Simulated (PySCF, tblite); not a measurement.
# C₅H₆BFN−: geometry, infrared bands and NMR shifts

Wanted: the infrared bands and NMR shifts of C₅H₆BFN− (`N[b-]1cccc(F)c1`), by calculation.

Programs: tblite 0.8.0 and PySCF 2.14.0, with density-fitted response routines of our own. Each step states its level of theory. These are calculated values for one molecule in the gas phase, unless marked as measured. Atoms are numbered from 0 throughout.

### 1 The starting structure

14 atoms, charge -1, multiplicity 1; geometry from: force field or distance geometry start.

Bonds of the start (Å): N0–B1 1.56, B1–C2 1.48, C2–C3 1.39, C3–C4 1.39, C4–C5 1.39, C5–F6 1.36, C5–C7 1.39, C7–B1 1.49, N0–H8 1.04, N0–H9 1.06, C2–H10 1.08, C3–H11 1.09, C4–H12 1.10, C7–H13 1.07.

### 2 Relaxing the molecule with GFN2-xTB

What the job is given:

```
{"job": {"kind": "relax", "xc": "GFN2-xTB", "basis": "xTB"}, "charge": -1, "multiplicity": 1}
N      2.428900     0.006600    -0.038600
B      0.922300     0.036700    -0.423700
C      0.189500    -1.239400    -0.295900
C     -1.167400    -1.249100     0.009100
C     -1.858900    -0.069400     0.245900
C     -1.230100     1.163300     0.146400
F     -1.887700     2.329800     0.358400
C      0.121600     1.267500    -0.158300
H      3.170700     0.209500    -0.737400
H      2.686900    -0.220200     0.964600
H      0.684100    -2.186300    -0.466700
H     -1.746700    -2.162200     0.111500
H     -2.929100    -0.101200     0.498500
H      0.615500     2.214200    -0.236000
```

The run is started by

```sh
$ OMP_NUM_THREADS=1 python probes_run.py task.json out
```

One launch serves the whole session: the jobs run in the order shown.

The program printed:

```text
step      E/eV     max force
  0    -620.40321    2.420
  1    -620.64436    1.705
  2    -620.78719    0.973
  3    -620.83303    0.704
  4    -620.86596    0.380
  5    -620.88624    0.386
  6    -620.90267    0.413
  7    -620.92108    0.478
  8    -620.94056    0.420
  9    -620.96161    0.442
 10    -620.98683    0.456
 11    -621.02122    0.721
 12    -621.06525    0.871
 13    -621.11148    0.661
 14    -621.14085    0.716
 15    -621.14825    0.946
 16    -621.17357    0.287
 17    -621.18529    0.419
 18    -621.21018    0.702
 19    -621.22969    0.689
 20    -621.25166    0.477
 21    -621.27003    0.300
 22    -621.28869    0.277
 23    -621.30457    0.277
 24    -621.31635    0.246
 25    -621.32592    0.228
 26    -621.33525    0.237
 27    -621.33819    0.702
 28    -621.34950    0.221
 29    -621.35475    0.168
 30    -621.36361    0.179
 31    -621.36821    0.220
 32    -621.37530    0.203
 33    -621.38174    0.258
 34    -621.39011    0.290
 35    -621.39701    0.443
 36    -621.40747    0.316
 37    -621.41805    0.321
 38    -621.42886    0.321
 39    -621.43360    0.831
 40    -621.44914    0.285
 41    -621.46065    0.256
 42    -621.47144    0.267
 43    -621.47666    0.387
 44    -621.48292    0.273
 45    -621.48875    0.128
 46    -621.49012    0.115
 47    -621.49225    0.114
 48    -621.49316    0.085
 49    -621.49443    0.092
 50    -621.49519    0.067
 51    -621.49560    0.058
 52    -621.49579    0.038
 53    -621.49596    0.035
 54    -621.49620    0.033
 55    -621.49645    0.037
 56    -621.49664    0.036
 57    -621.49676    0.026
 58    -621.49685    0.018
 59    -621.49690    0.013
 60    -621.49693    0.011
 61    -621.49694    0.012
 62    -621.49696    0.012
 63    -621.49698    0.011
 64    -621.49700    0.008
```

Hardware: 1 thread of Arm Neoverse N1, shared host.

Along the way: (not every step is listed)

```
step  energy from step 0 (eV)  largest force (eV/Å)
   0                   0.0000                2.4204
   1                  -0.2412                1.7048
   2                  -0.3840                0.9730
   3                  -0.4298                0.7037
   4                  -0.4628                0.3796
   5                  -0.4830                0.3855
   6                  -0.4995                0.4134
   7                  -0.5179                0.4780
   8                  -0.5374                0.4197
  13                  -0.7083                0.6605
  18                  -0.8070                0.7016
  23                  -0.9014                0.2769
  28                  -0.9463                0.2214
  33                  -0.9785                0.2576
  38                  -1.0257                0.3212
  43                  -1.0735                0.3873
  48                  -1.0900                0.0847
  53                  -1.0928                0.0347
  58                  -1.0936                0.0180
  59                  -1.0937                0.0127
  60                  -1.0937                0.0114
  61                  -1.0937                0.0120
  62                  -1.0938                0.0121
  63                  -1.0938                0.0108
  64                  -1.0938                0.0075
```

Distances of close pairs at the start and the end, largest changes first:

```
  bond  before (Å)  after (Å)  change (Å)
 N0–B1       1.555      1.467      -0.088
 C5–F6       1.356      1.409      +0.053
 N0–H9       1.060      1.009      -0.052
 B1–C2       1.477      1.511      +0.034
 N0–H8       1.039      1.009      -0.031
 C5–C7       1.390      1.366      -0.023
C7–H13       1.071      1.089      +0.019
 B1–C7       1.492      1.511      +0.019
```

The final coordinates are the input of the step that follows.

### 3 Harmonic vibrations with GFN2-xTB

What the job is given:

```
{"job": {"kind": "ir", "xc": "GFN2-xTB", "basis": "xTB"}, "charge": -1, "multiplicity": 1}
N      2.440552     0.010797    -0.313177
B      0.985426    -0.006134    -0.124776
C      0.192494    -1.289220    -0.036815
C     -1.177464    -1.244581     0.081930
C     -1.882607    -0.043090     0.133505
C     -1.181668     1.150681     0.061264
F     -1.960174     2.322808     0.127639
C      0.174394     1.266727    -0.059001
H      2.942234     0.848026    -0.059128
H      2.961833    -0.810379    -0.046082
H      0.646050    -2.284968    -0.061737
H     -1.760119    -2.167820     0.144433
H     -2.962057    -0.030084     0.230455
H      0.580428     2.276764    -0.100676
```

The program printed:

```text
mode    cm-1     km/mol
  1     172.0      2.43
  2     205.2      1.83
  3     243.9      1.84
  4     335.2     13.97
  5     376.0     44.13
  6     388.8     10.56
  7     415.1    107.50
  8     446.2     12.52
  9     459.8     87.41
 10     530.3     48.66
 11     602.6     46.45
 12     671.5     25.91
 13     727.9     18.98
 14     771.3     16.03
 15     827.9     44.04
 16     831.0      3.71
 17     870.3     15.47
 18     918.7    109.95
 19     919.4      0.66
 20    1091.1     65.46
 21    1118.8     17.27
 22    1180.0    166.29
 23    1194.9     22.81
 24    1232.7     15.24
 25    1295.5     18.61
 26    1411.2    112.00
 27    1453.1     50.66
 28    1523.4    127.48
 29    1570.9      2.95
 30    1588.7    239.78
 31    2876.7    151.33
 32    2908.0    443.24
 33    2955.7    193.77
 34    3018.8    162.52
 35    3437.9     57.64
 36    3468.6     49.67
```

The strongest bands and the atoms that carry them (share of the mass-weighted mode):

```
cm⁻¹  km/mol                                 atoms
1180   166.3            B1 45 %, C5 14 %, H10 11 %
1411   112.0  C2 26 %, H10 16 %, H11 14 %, B1 11 %
1523   127.5             C4 42 %, C3 26 %, C5 11 %
1589   239.8    C5 36 %, C3 20 %, C7 14 %, C2 12 %
2877   151.3                    H10 56 %, H11 37 %
2908   443.2                    H11 55 %, H10 36 %
2956   193.8                              H13 91 %
3019   162.5                              H12 91 %
```

### 4 Shielding tensors: PBE0/pcSseg-1

Settings changed since step 3:

```diff
@@ -1,2 +1,2 @@
-{"job": {"kind": "ir", "xc": "GFN2-xTB", "basis": "xTB"}, "charge": -1, "multiplicity": 1}
+{"job": {"kind": "nmr", "xc": "PBE0", "basis": "pcSseg-1"}, "charge": -1, "multiplicity": 1}
 N      2.440552     0.010797    -0.313177
```

With the program's defaults for keys left out, this is: GIAO PBE0/pcSseg-1 NMR shielding, non-relativistic, gas phase.

The program printed:

```text
coarse grid: 12384 points
cycle   1  E = -372.9899407773  dE =  1.215e+00  |g| = 7.924e-01  |ddm| = 3.528e+00
cycle   2  E = -372.9031913286  dE =  8.675e-02  |g| = 1.012e+00  |ddm| = 1.787e+00
cycle   3  E = -373.1411031688  dE = -2.379e-01  |g| = 1.557e-01  |ddm| = 1.106e+00
cycle   4  E = -373.1476605525  dE = -6.557e-03  |g| = 4.473e-02  |ddm| = 2.147e-01
cycle   5  E = -373.1481768619  dE = -5.163e-04  |g| = 1.036e-02  |ddm| = 4.878e-02
cycle   6  E = -373.1481981800  dE = -2.132e-05  |g| = 4.153e-03  |ddm| = 1.152e-02
cycle   7  E = -373.1482020961  dE = -3.916e-06  |g| = 4.609e-04  |ddm| = 3.929e-03
final grid: 122080 points
cycle   8  E = -373.1972149462  dE = -3.026e-05  |g| = 9.227e-03  |ddm| = 3.190e-02
cycle   9  E = -373.1972031305  dE =  1.182e-05  |g| = 1.229e-02  |ddm| = 1.850e-02
cycle  10  E = -373.1972347909  dE = -3.166e-05  |g| = 1.282e-03  |ddm| = 1.023e-02
cycle  11  E = -373.1972350492  dE = -2.583e-07  |g| = 2.147e-04  |ddm| = 1.254e-03
cycle  12  E = -373.1972350559  dE = -6.639e-09  |g| = 6.774e-05  |ddm| = 2.112e-04
cycle  13  E = -373.1972350568  dE = -9.650e-10  |g| = 3.120e-05  |ddm| = 9.058e-05
converged SCF energy = -373.1972350568

GIAO shielding tensors (ppm)
atom      isotropic    diamagn.    paramagn.     s11        s22        s33       span
  0 N      222.712     313.529     -90.818    195.117    208.126    264.893     69.776
  1 B       71.080     192.841    -121.761     38.621     55.157    119.463     80.841
  2 C       77.970     255.886    -177.916    -22.438     85.191    171.157    193.595
  3 C       49.329     253.213    -203.884    -64.152     52.581    159.557    223.709
  4 C       98.302     257.012    -158.710     27.810    113.107    153.989    126.179
  5 C        8.385     252.288    -243.902    -82.043     49.112     58.087    140.131
  6 F      279.245     479.086    -199.841    205.714    273.462    358.558    152.844
  7 C       95.393     259.155    -163.762     26.980     96.379    162.820    135.841
  8 H       31.046      31.558      -0.512     23.895     29.666     39.576     15.681
  9 H       31.001      31.558      -0.556     23.922     29.365     39.717     15.794
 10 H       26.446      32.747      -6.300     24.708     25.186     29.444      4.736
 11 H       24.763      31.353      -6.590     21.854     25.110     27.326      5.472
 12 H       26.744      31.845      -5.101     23.515     27.972     28.744      5.229
 13 H       26.711      32.271      -5.560     24.429     25.782     29.922      5.493
```

It took 34 s on 1 thread of Arm Neoverse N1, shared host; peak memory 0.74 GiB.

The references, computed at this level on geometries of the same kind, shield at (ppm): ¹H TMS 31.72, ¹³C TMS 186.9, ¹⁹F CFCl3 170.9, ¹⁵N NH3 267.7, ¹¹B BF3·OEt2 100.1. Their shielding less the atom's gives the shift. The references are single molecules in the gas phase, so shifts against H2O, NH3 or PH3 are not on the usual liquid scales. Atoms listed in one row are averaged.

| atoms | environment | σ (ppm) | δ (ppm) |
| --- | --- | --- | --- |
| C5 | aromatic carbon bearing fluorine | 8.4 | 178.5 |
| C3 | aromatic CH | 49.3 | 137.6 |
| C2 | aromatic CH | 78.0 | 109.0 |
| C7 | aromatic CH | 95.4 | 91.5 |
| C4 | aromatic CH | 98.3 | 88.6 |
| H11 | hydrogen on an aromatic CH | 24.76 | 6.95 |
| H10 | hydrogen on an aromatic CH | 26.45 | 5.27 |
| H13 | hydrogen on an aromatic CH | 26.71 | 5.01 |
| H12 | hydrogen on an aromatic CH | 26.74 | 4.97 |
| H8, H9 | hydrogen on a nitrogen bonded to B | 31.02 | 0.69 |
| N0 | nitrogen bonded to B, 2 H | 222.7 | 45.0 |
| B1 | boron bonded to 2 C, N, in a 6-membered ring | 71.1 | 29.0 |
| F6 | aryl fluorine | 279.2 | -108.3 |

The run also stored atomic charges by several schemes (e):

| atoms | Mulliken | IAO | Hirshfeld | ESP fit |
| --- | --- | --- | --- | --- |
| N0 | -0.52 | -0.63 | -0.32 | -0.95 |
| B1 | 0.50 | 0.09 | 0.02 | 0.48 |
| C2 | -0.40 | -0.37 | -0.22 | -0.57 |
| C3 | -0.09 | -0.14 | -0.10 | -0.08 |
| C4 | -0.30 | -0.32 | -0.17 | -0.47 |
| C5 | 0.27 | 0.28 | 0.04 | 0.42 |
| F6 | -0.37 | -0.35 | -0.17 | -0.30 |
| C7 | -0.45 | -0.41 | -0.23 | -0.68 |

Mayer bond orders: N0–B1 1.07, B1–C2 1.13, C2–C3 1.59, C3–C4 1.37, C4–C5 1.40, C5–F6 0.83, C5–C7 1.59, C7–B1 1.10.

Ring of atoms B1, C2, C3, C4, C5, C7: NICS(0) -7.9, NICS(1) -7.5, NICS(1)zz -19.3 ppm.

### 5 What came out

| quantity | value |
| --- | --- |
| strongest single infrared mode (GFN2-xTB) | 2908 cm⁻¹, 443 km/mol |
| zero-point energy (GFN2-xTB) | 63.0 kcal/mol |
| ¹³C shifts against TMS (PBE0/pcSseg-1) | 178.5, 137.6, 109.0, 91.5, 88.6 ppm |
| ¹H shifts against TMS (PBE0/pcSseg-1) | 6.95, 5.27, 5.01, 4.97, 0.69 ppm |
| ¹⁵N shifts against NH3 (PBE0/pcSseg-1) | 45.0 ppm |
| ¹¹B shifts against BF3·OEt2 (PBE0/pcSseg-1) | 29.0 ppm |
| ¹⁹F shifts against CFCl3 (PBE0/pcSseg-1) | -108.3 ppm |

**Reading.** The optimisation took 64 steps and gained 1.094 eV; among the bonded pairs, N0–B1 changed most, from 1.555 to 1.467 Å. All 36 modes are real, so the xTB geometry is a minimum. The strongest single mode, at 2908 cm⁻¹, moves mainly H11 and H10. Unscaled tight-binding wavenumbers are off by several per cent, some by more. Its intensities can rank the bands wrongly. At PBE0/pcSseg-1: The widest tensor belongs to C3: span 224 ppm, with a paramagnetic part of -204 ppm. NICS(1)zz of -19 ppm above the planar ring from B1 marks a diatropic (aromatic) ring current.
